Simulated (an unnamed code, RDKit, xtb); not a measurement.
**Isomers of C3H4F2O3, a sample narrowed down**

A sample of isomers of C3H4F2O3 is drawn. Aim: find which of them has the lowest free energy at 298.15 K, then its properties. The sample is small against all isomers, and the most stable one of this formula need not be in it.

Plan: many cheap relaxations first (GFN2-xTB), then density-functional screening, relaxation at r2SCAN-D4/def2-SVP, vibrations (at GFN2-xTB) and a final energy. The numbers are computed, not measured.

## 1. Candidates

Isomers were taken from a list of plausible structures; this is a sample, not all of them. That gives 10 candidates.

```
label                  SMILES     spin
 c045           COC(=O)OC(F)F  singlet
 c062         COC(F)(F)C(=O)O  singlet
 c351             O=C(OCF)OCF  singlet
 c724       O=C(O)[C@H](F)OCF  singlet
 c777            FC1(F)OCOCO1  singlet
 c778  F[C@@H]1OCO[C@@H](F)O1  singlet
 c826             O=COCOC(F)F  singlet
 c894           COC(F)(F)OC=O  singlet
 c944           O=C(O)COC(F)F  singlet
 c948   F[C@@H]1OCO[C@H](F)O1  singlet
```

Candidates are built by distance geometry, with a force field where one applies, in up to four conformers (letters a to d).

## 2. First filter: tight binding

All 24 starts are relaxed the same way. One of them, c944a (taken from a list of plausible isomers, embedded by distance geometry and MMFF94), in full:

The input, start.xyz:

```xyz
12
c944a
C     -3.134006     0.786956    -1.418399
C     -2.042488     1.886456    -1.491568
C     -1.012297     1.334195     0.606997
F     -2.006687     2.138810     1.059585
F      0.096810     1.678998     1.205347
O     -3.065563    -0.293437    -0.806343
O     -4.232388     1.124559    -2.117836
O     -0.818917     1.551617    -0.809992
H     -4.822519     0.334715    -2.036085
H     -2.443756     2.803535    -1.104694
H     -1.762557     2.008854    -2.542925
H     -1.241663     0.255756     0.774737
```

The run is started by

```sh
$ xtb start.xyz --gfn 2 --opt
```

The log of the run (excerpt; [...] marks lines left out):

```text
* xtb version 6.7.1
[...]
          :  # basis functions                  36          :
[...]
          :  # electrons                        48          :
[...]
          :  Hamiltonian                  GFN2-xTB          :
[...]
          :  net charge                          0          :
          :  unpaired electrons                  0          :
[...]
   *** convergence criteria satisfied after 11 iterations ***
[...]
   *** GEOMETRY OPTIMIZATION CONVERGED AFTER 26 ITERATIONS ***
[...]
   *** convergence criteria satisfied after 3 iterations ***
[...]
         ::                     SUMMARY                     ::
         :::::::::::::::::::::::::::::::::::::::::::::::::::::
         :: total energy             -30.133571394071 Eh    ::
         :: gradient norm              0.000671117364 Eh/a0 ::
         :: HOMO-LUMO gap              4.755333626054 eV    ::
         ::.................................................::
         :: SCC energy               -30.301310381691 Eh    ::
         :: -> isotropic ES            0.090540971579 Eh    ::
         :: -> anisotropic ES          0.000690641701 Eh    ::
         :: -> anisotropic XC         -0.016674087529 Eh    ::
         :: -> dispersion             -0.006649299434 Eh    ::
         :: repulsion energy           0.167738987619 Eh    ::
         :: add. restraining           0.000000000000 Eh    ::
         :: total charge               0.000000000000 e     ::
         :::::::::::::::::::::::::::::::::::::::::::::::::::::
[...]
        24        2.0000           -0.4454945             -12.1225 (HOMO)
        25                         -0.2707392              -7.3672 (LUMO)
[...]
     #   Z          covCN         q      C6AA      α(0)
     1   6          2.685     0.352    21.020     7.503
     2   6          3.704     0.043    19.994     6.393
     3   6          3.373     0.436    17.398     6.516
     4   9          0.786    -0.236    11.609     4.025
     5   9          0.787    -0.193    11.159     3.946
     6   8          0.856    -0.386    21.401     6.202
     7   8          1.660    -0.366    20.199     6.067
     8   8          1.705    -0.271    18.502     5.808
     9   1          0.804     0.348     0.594     1.210
    10   1          0.923     0.091     1.873     2.140
    11   1          0.924     0.113     1.671     2.021
    12   1          0.923     0.069     2.099     2.266
[...]
     #   Z sym  total        # sym  WBO       # sym  WBO       # sym  WBO
 ---------------------------------------------------------------------------
     1   6      3.926 --     6      1.776     7      1.149     2      0.959
     2   6      3.934 --     8      0.969     1      0.959    11      0.947
                            10      0.943
     3   6      3.863 --     8      1.024     5      0.967    12      0.931
                             4      0.920
     4   9      1.036 --     3      0.920
     5   9      1.077 --     3      0.967
     6   8      2.062 --     1      1.776     7      0.181
     7   8      2.212 --     1      1.149     9      0.854     6      0.181
     8   8      2.143 --     3      1.024     2      0.969
     9   1      0.879 --     7      0.854
    10   1      0.992 --     2      0.943
    11   1      0.987 --     2      0.947
[...]
molecular dipole:
                 x           y           z       tot (Debye)
 q only:       -1.155       0.087      -1.031
   full:       -1.424      -0.016      -1.064       4.518
molecular quadrupole (traceless):
[...]
          | TOTAL ENERGY              -30.133571394071 Eh   |
          | GRADIENT NORM               0.000671117364 Eh/α |
          | HOMO-LUMO GAP               4.755333626054 eV   |
           -------------------------------------------------
[...]
```

## 3. Distinct minima at GFN2-xTB

24 of the 24 relaxations converged; 1 ended on a minimum already found. 23 distinct structures remain, the lowest 22 here:

| label | start | SMILES after | spin | energy (kcal/mol) |
| --- | --- | --- | --- | --- |
| c777a | drawn | FC1(F)OCOCO1 | singlet | 0.0 |
| c045a | drawn | COC(=O)OC(F)F | singlet | 0.5 |
| c778a | drawn | F[C@@H]1OCO[C@@H](F)O1 | singlet | 1.2 |
| c777b | drawn | FC1(F)OCOCO1 | singlet | 2.7 |
| c351c | drawn | O=C(OCF)OCF | singlet | 4.1 |
| c351b | drawn | O=C(OCF)OCF | singlet | 4.1 |
| c351d | drawn | O=C(OCF)OCF | singlet | 4.6 |
| c948a | drawn | F[C@@H]1OCO[C@H](F)O1 | singlet | 6.0 |
| c351a | drawn | O=C(OCF)OCF | singlet | 9.1 |
| c894a | drawn | COC(F)(F)OC=O | singlet | 9.5 |
| c894b | drawn | COC(F)(F)OC=O | singlet | 11.5 |
| c894c | drawn | COC(F)(F)OC=O | singlet | 12.0 |
| c944a | drawn | O=C(O)COC(F)F | singlet | 13.1 |
| c826d | drawn | O=COCOC(F)F | singlet | 14.7 |
| c062a | drawn | COC(F)(F)C(=O)O | singlet | 16.1 |
| c944b | drawn | O=C(O)COC(F)F | singlet | 16.1 |
| c826c | drawn | O=COCOC(F)F | singlet | 17.3 |
| c826b | drawn | O=COCOC(F)F | singlet | 18.1 |
| c724a | drawn | O=C(O)[C@H](F)OCF | singlet | 18.9 |
| c062b | drawn | COC(F)(F)C(=O)O | singlet | 19.2 |
| c062c | drawn | COC(F)(F)C(=O)O | singlet | 19.3 |
| c724b | drawn | O=C(O)[C@H](F)OCF | singlet | 21.2 |

## 4. Single points on the low minima

A choice of the minima (the low ones first, few conformers of a pattern, up to a cap) and the lowest that fell apart get a single point at r2SCAN-D4/def2-SVP on the tight-binding geometry, and one at HF/STO-3G for comparison. The lowest singlets are also tried as triplets at the same geometry (label ending in t). Within 30 kcal/mol but not screened, among others: c351d, c351a, c894c, c826b, c062c, c724b, c724c. The first, c777a:

The input, input.yaml:

```yaml
crystal:
  periodic: [false, false, false]
  atoms:
    - {symbol: C, position_ang: [1.549159, -0.044157, -0.813138]}
    - {symbol: C, position_ang: [0.216483, 1.637060, 0.002112]}
    - {symbol: C, position_ang: [2.127550, 2.153094, -1.131664]}
    - {symbol: F, position_ang: [0.883719, -0.207417, -2.010997]}
    - {symbol: F, position_ang: [2.044645, -1.243241, -0.522792]}
    - {symbol: O, position_ang: [0.656647, 0.294117, 0.145131]}
    - {symbol: O, position_ang: [1.293711, 2.512447, -0.078576]}
    - {symbol: O, position_ang: [2.579136, 0.813445, -0.993456]}
    - {symbol: H, position_ang: [-0.423538, 1.711240, -0.895065]}
    - {symbol: H, position_ang: [-0.344940, 1.869160, 0.907081]}
    - {symbol: H, position_ang: [1.610156, 2.259130, -2.101794]}
    - {symbol: H, position_ang: [3.019015, 2.778870, -1.089930]}
basis:
  gaussian:
    orbitals: def2-SVP
hamiltonian:
  xc: r2scan
  dispersion: d4
scf:
  lower_state_search: "off"
```

The run is started by

```sh
$ dft run input.yaml --threads 4 --pin off --max-ram 7830MiB --events-out events.jsonl --progress --plain --runs-dir runs
```

The log of the run (excerpt; [...] marks lines left out):

```text
Warning: RAYON_NUM_THREADS=4 ignored (pool sized by the plan → 4); use --threads N
Functional definition: r2SCAN
  name "r2SCAN"
[...]
1431 factors; their error is unknown
[...]
mean field -14732.47712639 eV, -541.4085483631 hartree, gradient 2.8e-6 eV, S^2 0.000000; 0 other end points of the search recorded, 0 dependent functions left out
reference -14732.47713359 eV, -541.4085486279 hartree; 32, 32 occupied and 100, 100 virtual orbitals, 1431 factors
Total energy: -14732.54433073 eV, -541.4110180771 hartree
Checks for a lower state left out: stability, starts, cluster_reference, orbital_swaps, neighbouring_geometries, increment
```

Wall time 1.6 s (4 threads of Arm Neoverse V1, shared host); peak memory 0.17 GiB.

Relative energies in kcal/mol, each column from its lowest structure that stays in one piece:

```
 label                  SMILES     spin  GFN2-xTB  HF/STO-3G  r2SCAN-D4/def2-SVP
 c045a           COC(=O)OC(F)F  singlet       0.5       21.1                 0.0
 c944a           O=C(O)COC(F)F  singlet      13.1       34.3                 2.5
 c062a         COC(F)(F)C(=O)O  singlet      16.1       36.1                 5.6
 c944b           O=C(O)COC(F)F  singlet      16.1       36.3                 5.7
 c062b         COC(F)(F)C(=O)O  singlet      19.2       37.3                 6.8
 c894a           COC(F)(F)OC=O  singlet       9.5       25.2                 7.4
 c894b           COC(F)(F)OC=O  singlet      11.5       24.3                 8.0
 c351c             O=C(OCF)OCF  singlet       4.1       26.9                 8.9
 c351b             O=C(OCF)OCF  singlet       4.1       27.1                 9.0
 c826d             O=COCOC(F)F  singlet      14.7       31.7                11.5
 c826c             O=COCOC(F)F  singlet      17.3       33.5                11.6
 c777a            FC1(F)OCOCO1  singlet       0.0        0.0                12.8
 c724a       O=C(O)[C@H](F)OCF  singlet      18.9       40.9                13.4
 c777b            FC1(F)OCOCO1  singlet       2.7        1.2                15.7
 c778a  F[C@@H]1OCO[C@@H](F)O1  singlet       1.2        6.0                17.7
 c948a   F[C@@H]1OCO[C@H](F)O1  singlet       6.0        5.8                19.6
c062at         COC(F)(F)C(=O)O  triplet         –          –               121.4
c944at           O=C(O)COC(F)F  triplet         –          –               124.2
c045at           COC(=O)OC(F)F  triplet         –          –               153.0
```

Measured from c045a, GFN2-xTB misplaces c778a by 17 kcal/mol against r2SCAN-D4/def2-SVP, so minima dropped on its energies alone could hide the lowest isomer.

## 5. Third filter: density-functional geometries

6 candidates are relaxed at r2SCAN-D4/def2-SVP (chosen among the lowest in one piece, one conformer a pattern). The first, c045a:

The input, input.yaml:

```yaml
basis:
  gaussian:
    orbitals: def2-SVP
crystal:
  periodic: [false, false, false]
  atoms:
    - {symbol: C, position_ang: [-0.530760, -0.282681, -2.359417]}
    - {symbol: C, position_ang: [0.986960, 1.435488, -1.974697]}
    - {symbol: C, position_ang: [2.675403, 3.045010, -1.807558]}
    - {symbol: F, position_ang: [2.862876, 3.986034, -2.745448]}
    - {symbol: F, position_ang: [3.878600, 2.801216, -1.268597]}
    - {symbol: O, position_ang: [0.715926, 0.348387, -2.654984]}
    - {symbol: O, position_ang: [0.323359, 1.952554, -1.130216]}
    - {symbol: O, position_ang: [2.201065, 1.903238, -2.395843]}
    - {symbol: H, position_ang: [-1.354680, 0.305050, -2.767386]}
    - {symbol: H, position_ang: [-0.487979, -1.258194, -2.836127]}
    - {symbol: H, position_ang: [-0.661961, -0.382834, -1.281090]}
    - {symbol: H, position_ang: [2.000238, 3.439768, -1.027892]}
hamiltonian:
  xc: r2scan
  dispersion: d4
scf:
  lower_state_search: "off"
relax:
  f_tol: 0.006
```

The run is started by

```sh
$ dft run input.yaml --threads 4 --pin off --max-ram 7830MiB --events-out events.jsonl --progress --plain --runs-dir runs
```

The log of the run:

```text
Warning: RAYON_NUM_THREADS=4 ignored (pool sized by the plan → 4); use --threads N
The last accepted step is kept in runs//last_step.txt (removed where the run ends without a failure and the disk answers)
Functional definition: r2SCAN
  name "r2SCAN"
  parameter k0 = 0.174
  parameter k1 = 0.065
  parameter a1 = 4.9479
  exchange = r2scan_x(k0 = k0, k1 = k1, a1 = a1)
  correlation = r2scan_c
these checks for a lower state are left out or cut short: stability, starts, cluster_reference, orbital_swaps, neighbouring_geometries, increment
1431 factors; their error is unknown
mean field evaluation 1: about -14726.1662 eV, gradient 6.3e1 eV
mean field evaluation 2: about -14715.4329 eV, gradient 1.0e2 eV
mean field evaluation 4: about -14733.0221 eV, gradient 6.8e0 eV
mean field evaluation 8: about -14733.1154 eV, gradient 2.2e-1 eV
mean field evaluation 16: about -14733.0406 eV, gradient 6.2e-4 eV
mean field -14733.04061872 eV, -541.4292563243 hartree, gradient 4.7e-6 eV, S^2 0.000000; 0 other end points of the search recorded, 0 dependent functions left out
the calculation of the forces begins
reference -14733.04062642 eV, -541.4292566072 hartree; 32, 32 occupied and 100, 100 virtual orbitals, 1431 factors
relax step   1: F+E_penalty+E_count = -14733.09977073 eV  Δ(F+E_penalty+E_count) = +0.000e0 eV  max|allowed force component| = 9.071e-1 eV/Å  Δτ_max = 0.0000 Å  (19 SCF iters, accepted)
these checks for a lower state are left out or cut short: stability, starts, cluster_reference, orbital_swaps, neighbouring_geometries, increment
1431 factors; their error is unknown
mean field -14733.07059941 eV, -541.4303580942 hartree, gradient 2.8e-6 eV, S^2 0.000000; 0 other end points of the search recorded, 0 dependent functions left out
the calculation of the forces begins
reference -14733.07060712 eV, -541.4303583776 hartree; 32, 32 occupied and 100, 100 virtual orbitals, 1431 factors
relax step   2: F+E_penalty+E_count = -14733.12977054 eV  Δ(F+E_penalty+E_count) = -3.000e-2 eV  max|allowed force component| = 4.632e-1 eV/Å  Δτ_max = 0.0210 Å  (20 SCF iters, accepted)
these checks for a lower state are left out or cut short: stability, starts, cluster_reference, orbital_swaps, neighbouring_geometries, increment
1431 factors; their error is unknown
mean field evaluation 32: about -14733.1412 eV, gradient 1.2e-2 eV
mean field -14733.07763670 eV, -541.4306167101 hartree, gradient 2.7e-6 eV, S^2 0.000000; 0 other end points of the search recorded, 0 dependent functions left out
the calculation of the forces begins
reference -14733.07764442 eV, -541.4306169938 hartree; 32, 32 occupied and 100, 100 virtual orbitals, 1431 factors
relax step   3: F+E_penalty+E_count = -14733.13681519 eV  Δ(F+E_penalty+E_count) = -7.045e-3 eV  max|allowed force component| = 1.362e-1 eV/Å  Δτ_max = 0.0202 Å  (20 SCF iters, accepted)
[... from here on, the SCF cycles and remarks between the steps are left out ...]
relax step   4: F+E_penalty+E_count = -14733.13723234 eV  Δ(F+E_penalty+E_count) = -4.172e-4 eV  max|allowed force component| = 2.045e-1 eV/Å  Δτ_max = 0.0385 Å  (20 SCF iters, accepted)
relax step   5: F+E_penalty+E_count = -14733.13704723 eV  Δ(F+E_penalty+E_count) = +1.851e-4 eV  max|allowed force component| = 2.196e-1 eV/Å  Δτ_max = 0.0702 Å  (19 SCF iters, rejected (line search))
relax step   6: F+E_penalty+E_count = -14733.14012144 eV  Δ(F+E_penalty+E_count) = -2.889e-3 eV  max|allowed force component| = 2.168e-2 eV/Å  Δτ_max = 0.0350 Å  (19 SCF iters, accepted)
relax step   7: F+E_penalty+E_count = -14733.14079259 eV  Δ(F+E_penalty+E_count) = -6.711e-4 eV  max|allowed force component| = 7.616e-2 eV/Å  Δτ_max = 0.0484 Å  (18 SCF iters, accepted)
relax step   8: F+E_penalty+E_count = -14733.14111863 eV  Δ(F+E_penalty+E_count) = -3.260e-4 eV  max|allowed force component| = 4.773e-2 eV/Å  Δτ_max = 0.0185 Å  (20 SCF iters, accepted)
relax step   9: F+E_penalty+E_count = -14733.14192988 eV  Δ(F+E_penalty+E_count) = -8.112e-4 eV  max|allowed force component| = 2.390e-2 eV/Å  Δτ_max = 0.0396 Å  (19 SCF iters, accepted)
relax step  10: F+E_penalty+E_count = -14733.13507951 eV  Δ(F+E_penalty+E_count) = +6.850e-3 eV  max|allowed force component| = 4.205e-1 eV/Å  Δτ_max = 0.1316 Å  (26 SCF iters, rejected (line search))
relax step  11: F+E_penalty+E_count = -14733.14237936 eV  Δ(F+E_penalty+E_count) = -4.495e-4 eV  max|allowed force component| = 2.483e-2 eV/Å  Δτ_max = 0.0287 Å  (19 SCF iters, accepted)
relax step  12: F+E_penalty+E_count = -14733.14271169 eV  Δ(F+E_penalty+E_count) = -3.323e-4 eV  max|allowed force component| = 1.811e-1 eV/Å  Δτ_max = 0.0979 Å  (19 SCF iters, accepted)
relax step  13: F+E_penalty+E_count = -14733.14333299 eV  Δ(F+E_penalty+E_count) = -6.213e-4 eV  max|allowed force component| = 1.152e-1 eV/Å  Δτ_max = 0.0189 Å  (19 SCF iters, accepted)
relax step  14: F+E_penalty+E_count = -14733.14505570 eV  Δ(F+E_penalty+E_count) = -1.723e-3 eV  max|allowed force component| = 5.431e-2 eV/Å  Δτ_max = 0.0588 Å  (20 SCF iters, accepted)
relax step  15: F+E_penalty+E_count = -14733.14537353 eV  Δ(F+E_penalty+E_count) = -3.178e-4 eV  max|allowed force component| = 4.075e-2 eV/Å  Δτ_max = 0.0188 Å  (20 SCF iters, accepted)
relax step  16: F+E_penalty+E_count = -14733.13107794 eV  Δ(F+E_penalty+E_count) = +1.430e-2 eV  max|allowed force component| = 6.824e-1 eV/Å  Δτ_max = 0.1967 Å  (26 SCF iters, rejected (line search))
relax step  17: F+E_penalty+E_count = -14733.14631022 eV  Δ(F+E_penalty+E_count) = -9.367e-4 eV  max|allowed force component| = 8.951e-3 eV/Å  Δτ_max = 0.0440 Å  (19 SCF iters, accepted)
relax step  18: F+E_penalty+E_count = -14733.14600153 eV  Δ(F+E_penalty+E_count) = +3.087e-4 eV  max|allowed force component| = 1.854e-1 eV/Å  Δτ_max = 0.0977 Å  (19 SCF iters, rejected (line search))
relax step  19: F+E_penalty+E_count = -14733.14682163 eV  Δ(F+E_penalty+E_count) = -5.114e-4 eV  max|allowed force component| = 2.968e-2 eV/Å  Δτ_max = 0.0434 Å  (19 SCF iters, accepted)
relax step  20: F+E_penalty+E_count = -14733.14702859 eV  Δ(F+E_penalty+E_count) = -2.070e-4 eV  max|allowed force component| = 5.245e-2 eV/Å  Δτ_max = 0.0496 Å  (20 SCF iters, accepted)
relax step  21: F+E_penalty+E_count = -14733.14689034 eV  Δ(F+E_penalty+E_count) = +1.382e-4 eV  max|allowed force component| = 8.701e-2 eV/Å  Δτ_max = 0.0098 Å  (20 SCF iters, rejected (line search))
relax step  22: F+E_penalty+E_count = -14733.14720829 eV  Δ(F+E_penalty+E_count) = -1.797e-4 eV  max|allowed force component| = 1.438e-2 eV/Å  Δτ_max = 0.0049 Å  (21 SCF iters, accepted)
relax step  23: F+E_penalty+E_count = -14733.14725965 eV  Δ(F+E_penalty+E_count) = -5.136e-5 eV  max|allowed force component| = 1.174e-2 eV/Å  Δτ_max = 0.0082 Å  (21 SCF iters, accepted)
relax step  24: F+E_penalty+E_count = -14733.14727366 eV  Δ(F+E_penalty+E_count) = -1.401e-5 eV  max|allowed force component| = 1.129e-2 eV/Å  Δτ_max = 0.0053 Å  (21 SCF iters, accepted)
these checks for a lower state are left out or cut short: stability, starts, cluster_reference, orbital_swaps, neighbouring_geometries, increment
1431 factors; their error is unknown
mean field evaluation 192: about -14733.0878 eV, gradient 2.9e-6 eV
mean field -14733.08780800 eV, -541.4309904985 hartree, gradient 2.9e-6 eV, S^2 0.000000; 0 other end points of the search recorded, 0 dependent functions left out
the calculation of the forces begins
reference -14733.08781572 eV, -541.4309907821 hartree; 32, 32 occupied and 100, 100 virtual orbitals, 1431 factors
relax step  25: F+E_penalty+E_count = -14733.14728154 eV  Δ(F+E_penalty+E_count) = -7.882e-6 eV  max|allowed force component| = 2.930e-3 eV/Å  Δτ_max = 0.0045 Å  (21 SCF iters, accepted)
Total energy: -14733.14728925 eV, -541.4331763942 hartree
Atom 0 at    -0.520088    -0.265317    -2.366188 Å, force    -0.000366    -0.000514     0.000487 eV/Å
Atom 1 at     1.013662     1.431445    -1.972408 Å, force    -0.000373     0.001315    -0.001601 eV/Å
Atom 2 at     2.695712     3.021088    -1.740413 Å, force     0.000822     0.002930     0.000004 eV/Å
Atom 3 at     2.452060     3.918967    -2.709166 Å, force     0.000990    -0.000956     0.001254 eV/Å
Atom 4 at     4.013902     2.962793    -1.540311 Å, force    -0.000728    -0.000229    -0.001209 eV/Å
Atom 5 at     0.812711     0.236877    -2.507354 Å, force     0.000403    -0.001069    -0.000690 eV/Å
Atom 6 at     0.207131     2.112672    -1.394977 Å, force     0.000340     0.000287     0.000934 eV/Å
Atom 7 at     2.313395     1.758969    -2.185768 Å, force    -0.000629    -0.001234     0.001108 eV/Å
Atom 8 at    -1.239539     0.415048    -2.844418 Å, force     0.000338    -0.000316     0.000046 eV/Å
Atom 9 at    -0.523238    -1.241473    -2.863329 Å, force    -0.000061     0.000338     0.000427 eV/Å
Atom 10 at    -0.780305    -0.372253    -1.303039 Å, force    -0.000051     0.000049    -0.000583 eV/Å
Atom 11 at     2.163645     3.314220    -0.821884 Å, force    -0.000684    -0.000603    -0.000177 eV/Å
Dipole moment:    -0.366741    -0.377270     0.099019 e Å
Checks for a lower state left out: stability, starts, cluster_reference, orbital_swaps, neighbouring_geometries, increment
```

Wall time 44 s (4 threads of Arm Neoverse V1, shared host); peak memory 0.17 GiB.

Energy change by step (eV): 0.0000, -0.0300, -0.0370, -0.0375, -0.0373, -0.0404, -0.0410, -0.0413, -0.0422, -0.0353, -0.0426, -0.0429, -0.0436, -0.0453, -0.0456, -0.0313, -0.0465, -0.0462, -0.0471, -0.0473, -0.0471, -0.0474, -0.0475, -0.0475, -0.0475.

After the run. Bond lengths: C3–F4 1.343 Å, C3–F5 1.335 Å, C1–O6 1.431 Å, C2–O6 1.324 Å, C2–O7 1.203 Å, C2–O8 1.357 Å, C3–O8 1.392 Å, C1–H9 1.100 Å, C1–H10 1.095 Å, C1–H11 1.100 Å, C3–H12 1.101 Å. Some angles: F4–C3–F5 108.5°, F4–C3–O8 109.0°, F5–C3–O8 106.2°, C1–O6–C2 114.7°, O6–C2–O7 127.1°, O6–C2–O8 107.4°, O7–C2–O8 125.5°, C2–O8–C3 115.6°, F4–C3–H12 109.6°, F5–C3–H12 111.3°.

[end of part 1 of 2]
